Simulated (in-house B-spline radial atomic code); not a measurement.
# Fr⁺: a fraction of an electron removed from 5p, part 2 of 2

How does the BHandHLYP energy of Fr⁺ change when part of an electron is removed from 5p?

Calculated with an in-house B-spline radial atomic code; scalar-relativistic (X2C) BHandHLYP, spin-polarised. How does the BHandHLYP energy of Fr⁺ change when part of an electron is removed from 5p?

### 10 0.87 electron removed from 5p

Input settings:

```ini
Z = 87
electrons = 85.13
configuration = [Kr] 4d10 4f14 5s2 5p5.13 5d10 6s2 6p6
hamiltonian = x2c
method = bhandhlyp
spin_polarised = True
nucleus = fermi
rms_radius = 5.6951
mass_number = 223
atomic_mass = 223.019734241
speed_of_light = 137.035999084
```

Main fields:

```text
{
  "status": "converged",
  "scf [iteration, energy, orbital gradient]": [
    [1, -24256.9881614, 1.13],
    [2, -24259.2670403, 0.0868],
    [3, -24259.4660563, 0.0309],
    [4, -24259.4882511, 0.0136],
    [5, -24259.4908076, 0.00339],
    [6, -24259.4911213, 0.000513],
    [7, -24259.4911271, 6.08e-05],
    [8, -24259.4911272, 1.4e-05],
    [9, -24259.4911272, 7.45e-07]
  ],
  "energy [hartree]": {"total": -24259.4911272, "kinetic": 28918.4236551, "nuclear": -61896.9614309, "coulomb": 9156.35962232, "exact_exchange": -215.319264494, "xc": -221.993709287},
  "orbitals [hartree, bohr; first row names the columns]": [
    ["name", "occ", "eps", "<r>"],
    ["1s up", 1.0, -3724.2904, 0.013892],
    ["1s down", 1.0, -3724.2796, 0.013892],
    ["2s up", 1.0, -685.03235, 0.061235],
    ["2s down", 1.0, -685.02602, 0.061235],
    ["2p up", 3.0, -583.07319, 0.05643],
    ["2p down", 3.0, -583.06224, 0.05643],
    ["3s up", 1.0, -171.13307, 0.15972],
    ["3s down", 1.0, -171.12412, 0.15972],
    ["3p up", 3.0, -142.04224, 0.16234],
    ["3p down", 3.0, -142.03036, 0.16235],
    ["3d up", 5.0, -112.84645, 0.14836],
    ["3d down", 5.0, -112.83923, 0.14836],
    ["4s up", 1.0, -42.869272, 0.34995],
    ["4s down", 1.0, -42.849349, 0.34998],
    ["4p up", 3.0, -33.209214, 0.37318],
    ["4p down", 3.0, -33.18712, 0.37323],
    ["4d up", 5.0, -22.198983, 0.39073],
    ["4d down", 5.0, -22.183584, 0.39058],
    ["4f up", 7.0, -10.42655, 0.39655],
    ["4f down", 7.0, -10.413448, 0.39621],
    ["5s up", 1.0, -9.508215, 0.75024],
    ["5s down", 1.0, -9.379119, 0.75011],
    ["5p up", 3.0, -6.5608183, 0.84024],
    ["5p down", 2.13, -6.3532454, 0.84309],
    ["5d up", 5.0, -3.096822, 1.0151],
    ["5d down", 5.0, -3.0316285, 1.0209],
    ["6s up", 1.0, -1.813977, 1.7199],
    ["6s down", 1.0, -1.8044794, 1.7254],
    ["6p up", 3.0, -1.094183, 2.0948],
    ["6p down", 3.0, -1.0877467, 2.1022]
  ],
  "sum_r [bohr^k]": {"-1": 744.8863, "1": 47.69373, "2": 59.58882},
  "energy_minus_base [hartree]": 5.34449974
}
```

It took 0.28 s on 1 thread, shared host.

### 11 0.92 electron removed from 5p

Changes to the settings of step 10:

```diff
@@ -1,4 +1,4 @@
 Z = 87
-electrons = 85.13
-configuration = [Kr] 4d10 4f14 5s2 5p5.13 5d10 6s2 6p6
+electrons = 85.08
+configuration = [Kr] 4d10 4f14 5s2 5p5.08 5d10 6s2 6p6
 hamiltonian = x2c
```

Main fields:

```text
{
  "status": "converged",
  "scf [iteration, energy, orbital gradient]": [
    [1, -24256.6184831, 1.13],
    [2, -24258.9418867, 0.0896],
    [3, -24259.1470826, 0.0309],
    [4, -24259.1698942, 0.0136],
    [5, -24259.1725177, 0.00341],
    [6, -24259.1728405, 0.000519],
    [7, -24259.1728463, 6.61e-05],
    [8, -24259.1728464, 1.37e-05],
    [9, -24259.1728464, 7.46e-07]
  ],
  "energy [hartree]": {"total": -24259.1728464, "kinetic": 28918.0694866, "nuclear": -61893.1223166, "coulomb": 9153.1297203, "exact_exchange": -215.281377926, "xc": -221.968358738},
  "orbitals [hartree, bohr; first row names the columns]": [
    ["name", "occ", "eps", "<r>"],
    ["1s up", 1.0, -3724.3347, 0.013892],
    ["1s down", 1.0, -3724.3233, 0.013892],
    ["2s up", 1.0, -685.07478, 0.061235],
    ["2s down", 1.0, -685.06809, 0.061235],
    ["2p up", 3.0, -583.11583, 0.05643],
    ["2p down", 3.0, -583.10425, 0.05643],
    ["3s up", 1.0, -171.1746, 0.15971],
    ["3s down", 1.0, -171.16513, 0.15972],
    ["3p up", 3.0, -142.08379, 0.16234],
    ["3p down", 3.0, -142.07122, 0.16235],
    ["3d up", 5.0, -112.888, 0.14836],
    ["3d down", 5.0, -112.88036, 0.14836],
    ["4s up", 1.0, -42.910257, 0.34994],
    ["4s down", 1.0, -42.88918, 0.34998],
    ["4p up", 3.0, -33.250087, 0.37317],
    ["4p down", 3.0, -33.226712, 0.37323],
    ["4d up", 5.0, -22.239735, 0.39073],
    ["4d down", 5.0, -22.223445, 0.39057],
    ["4f up", 7.0, -10.467134, 0.39652],
    ["4f down", 7.0, -10.453274, 0.39617],
    ["5s up", 1.0, -9.5464766, 0.75005],
    ["5s down", 1.0, -9.4099298, 0.74991],
    ["5p up", 3.0, -6.5975719, 0.83987],
    ["5p down", 2.08, -6.3780034, 0.84288],
    ["5d up", 5.0, -3.1305441, 1.014],
    ["5d down", 5.0, -3.0615288, 1.0201],
    ["6s up", 1.0, -1.8387686, 1.7165],
    ["6s down", 1.0, -1.828686, 1.7223],
    ["6p up", 3.0, -1.1157372, 2.088],
    ["6p down", 3.0, -1.1088821, 2.0957]
  ],
  "sum_r [bohr^k]": {"-1": 744.8423, "1": 47.59331, "2": 59.2988},
  "energy_minus_base [hartree]": 5.66278054
}
```

It took 0.28 s on 1 thread, shared host.

### 12 1 electron removed from 5p

Changes to the settings of step 11:

```diff
@@ -1,4 +1,4 @@
 Z = 87
-electrons = 85.08
-configuration = [Kr] 4d10 4f14 5s2 5p5.08 5d10 6s2 6p6
+electrons = 85.0
+configuration = [Kr] 4d10 4f14 5s2 5p5 5d10 6s2 6p6
 hamiltonian = x2c
```

Main fields:

```text
{
  "status": "converged",
  "scf [iteration, energy, orbital gradient]": [
    [1, -24256.0223502, 1.13],
    [2, -24258.4179658, 0.094],
    [3, -24258.6341088, 0.0309],
    [4, -24258.6579383, 0.0136],
    [5, -24258.6606722, 0.00345],
    [6, -24258.6610099, 0.000527],
    [7, -24258.6610156, 7.51e-05],
    [8, -24258.6610157, 1.32e-05],
    [9, -24258.6610157, 7.44e-07]
  ],
  "energy [hartree]": {"total": -24258.6610157, "kinetic": 28917.500102, "nuclear": -61886.9584692, "coulomb": 9147.94672007, "exact_exchange": -215.22164618, "xc": -221.927722451},
  "orbitals [hartree, bohr; first row names the columns]": [
    ["name", "occ", "eps", "<r>"],
    ["1s up", 1.0, -3724.4057, 0.013892],
    ["1s down", 1.0, -3724.3933, 0.013892],
    ["2s up", 1.0, -685.1429, 0.061235],
    ["2s down", 1.0, -685.13562, 0.061235],
    ["2p up", 3.0, -583.1843, 0.056429],
    ["2p down", 3.0, -583.1717, 0.05643],
    ["3s up", 1.0, -171.24127, 0.15971],
    ["3s down", 1.0, -171.23098, 0.15972],
    ["3p up", 3.0, -142.15051, 0.16234],
    ["3p down", 3.0, -142.13684, 0.16235],
    ["3d up", 5.0, -112.9547, 0.14836],
    ["3d down", 5.0, -112.9464, 0.14836],
    ["4s up", 1.0, -42.976058, 0.34994],
    ["4s down", 1.0, -42.953133, 0.34998],
    ["4p up", 3.0, -33.315707, 0.37316],
    ["4p down", 3.0, -33.290281, 0.37323],
    ["4d up", 5.0, -22.305162, 0.39071],
    ["4d down", 5.0, -22.287444, 0.39054],
    ["4f up", 7.0, -10.532291, 0.39649],
    ["4f down", 7.0, -10.517217, 0.3961],
    ["5s up", 1.0, -9.6078988, 0.74974],
    ["5s down", 1.0, -9.4594232, 0.74959],
    ["5p up", 3.0, -6.6565801, 0.83929],
    ["5p down", 2.0, -6.4178032, 0.84254],
    ["5d up", 5.0, -3.1847113, 1.0123],
    ["5d down", 5.0, -3.1095644, 1.0188],
    ["6s up", 1.0, -1.8786217, 1.711],
    ["6s down", 1.0, -1.8675945, 1.7173],
    ["6p up", 3.0, -1.1504221, 2.0772],
    ["6p down", 3.0, -1.1428859, 2.0855]
  ],
  "sum_r [bohr^k]": {"-1": 744.7716, "1": 47.43393, "2": 58.84256},
  "energy_minus_base [hartree]": 6.17461123
}
```

Wall time 0.28 s (1 thread, shared host).

### 13 The energy along the path

What follows sums up all 2 parts.

| fraction | energy change (eV) | less the straight line (eV) | level 5p down (eV) | sum of <r²> (bohr²) |
| --- | --- | --- | --- | --- |
| 0 | 0.0000 | 0.0000 | -161.58 | 65.367 |
| 0.04 | 6.4734 | -0.2474 | -162.08 | 65.065 |
| 0.14 | 22.7447 | -0.7781 | -163.34 | 64.328 |
| 0.35 | 57.3277 | -1.4792 | -166.03 | 62.857 |
| 0.38 | 62.3143 | -1.5332 | -166.41 | 62.654 |
| 0.5 | 82.3775 | -1.6324 | -167.97 | 61.863 |
| 0.59 | 97.5482 | -1.5834 | -169.15 | 61.288 |
| 0.67 | 111.1228 | -1.4504 | -170.21 | 60.789 |
| 0.87 | 145.4312 | -0.7459 | -172.88 | 59.589 |
| 0.92 | 154.0921 | -0.4860 | -173.55 | 59.299 |
| 1 | 168.0197 | 0.0000 | -174.64 | 58.843 |

What this shows: From fraction 0 to 1 the energy changes by 168.020 eV. It sags under the straight line by up to 1.63 eV (at 0.5). Slater's transition state, the slope from the orbital energy at fraction 0.5 (Janak's theorem), gives 167.974 eV for the whole step. Here exact exchange is taken at spherical fractional occupations, which leaves self-interaction in open p, d and f shells; that spoils the energies somewhat, at whole numbers too.
